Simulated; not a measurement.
# Li3O: one candidate structure

Where does Li3O go from the start given, Li3N type (P6/mmm, No. 191)?

Program: an electronic-structure code. Level of theory: DFT PBE, scalar-relativistic, plane waves, PAW. These are calculated values, not measurements.

2 further runs of the same task are left out: 2 set aside as unsound or not needed.

### 1 The starting structure

Symmetry: P6/mmm, No. 191, hexagonal system. Conventional cell: a = 3.691 Å, b = 3.691 Å, c = 3.895 Å, α = 90.00°, β = 90.00°, γ = 120.00°. Li (site symmetry 6/mmm) is surrounded by 2 O at 1.95 Å. Li (site symmetry -6m2) has 3 Li at 2.13 Å and 3 O at 2.13 Å as nearest neighbours. Around O (site symmetry 6/mmm) lie 8 Li at 1.95 to 2.13 Å.

Structure file:

```
CELL_PARAMETERS angstrom
3.69073 0.00000 0.00000
-1.84536 3.19626 0.00000
0.00000 0.00000 3.89518
ATOMIC_POSITIONS crystal
Li 0.00000 0.00000 0.50000
Li 0.33333 0.66667 0.00000
Li 0.66667 0.33333 0.00000
O 0.00000 0.00000 0.00000
```

### 2 A first look at the start

The input, input.yaml:

```yaml
crystal:
  lattice:
    - [3.6907280299, 0.0, 0.0]
    - [-1.845364015, 3.1962642324, 0.0]
    - [0.0, 0.0, 3.8951804448]
  atoms:
    - { symbol: Li, position: [0.0, 0.0, 0.5] }
    - { symbol: Li, position: [0.3333333333, 0.6666666667, 0.0] }
    - { symbol: Li, position: [0.6666666667, 0.3333333333, 0.0] }
    - { symbol: O, position: [0.0, 0.0, 0.0] }
basis:
  ecutwfc: 420
kpoints:
  mp_grid: { grid: [6, 6, 6] }
hamiltonian:
  xc: pbe
scf:
  occupations: { method: gaussian, width: 0.1 }
  lower_state_search: "off"
output:
  forces: true
  stress: true
  eigenvalues: true
```

Started as:

```console
$ dft run input.yaml --threads 1 --pin off --max-ram 2560MiB --backend cpu --events-out ev --progress --plain --runs-dir out
```

Log (excerpt; [...] marks lines left out):

```text
[...]
SCF converged after 6 iterations
Free energy (F): -1183.415547 eV
[...]
E sigma→0 (E₀):  -1183.411164 eV
Entropy (-TS):   -0.008765 eV (-2.191 meV/atom)
Fermi energy:    3.904949 eV
[...]
--- Forces (eV/Å), atoms counted from 1 ---
  atom   1  Li     0.00000000     0.00000000     0.00000000
  atom   2  Li     0.00000000     0.00000000     0.00000000
  atom   3  Li     0.00000000    -0.00000000     0.00000000
  atom   4  O      0.00000000    -0.00000000     0.00000000
[...]
--- Stress (GPa, compression-positive) ---
       -1.821408       0.000000       0.000000
       -0.000000      -1.821408       0.000000
        0.000000       0.000000       0.283819
  P = ⅓ Tr σ = -1.1197 GPa (-11.197 kbar)
--- Band table (eV; the first three rows and the last of 28) ---
  k-point 0: bands = ["-43.3377", "-43.0431", "-41.8266", "-14.4868", "-0.7434", "-0.1577", "-0.1577", "2.2773", "9.0097", "9.0707", "9.0707", "13.6702"]
[...]
```

Run time: 0.6 s. Hardware: 1 thread of Intel Xeon 6975P-C (Granite Rapids), shared host; peak memory 0.33 GiB.

From the probe: pressure -1.1 GPa, largest force 0.00 eV/Å, gap on this mesh none (metal). By this gap the next run takes a mesh of 12×12×12.

(Part 1 of 3 ends here.)
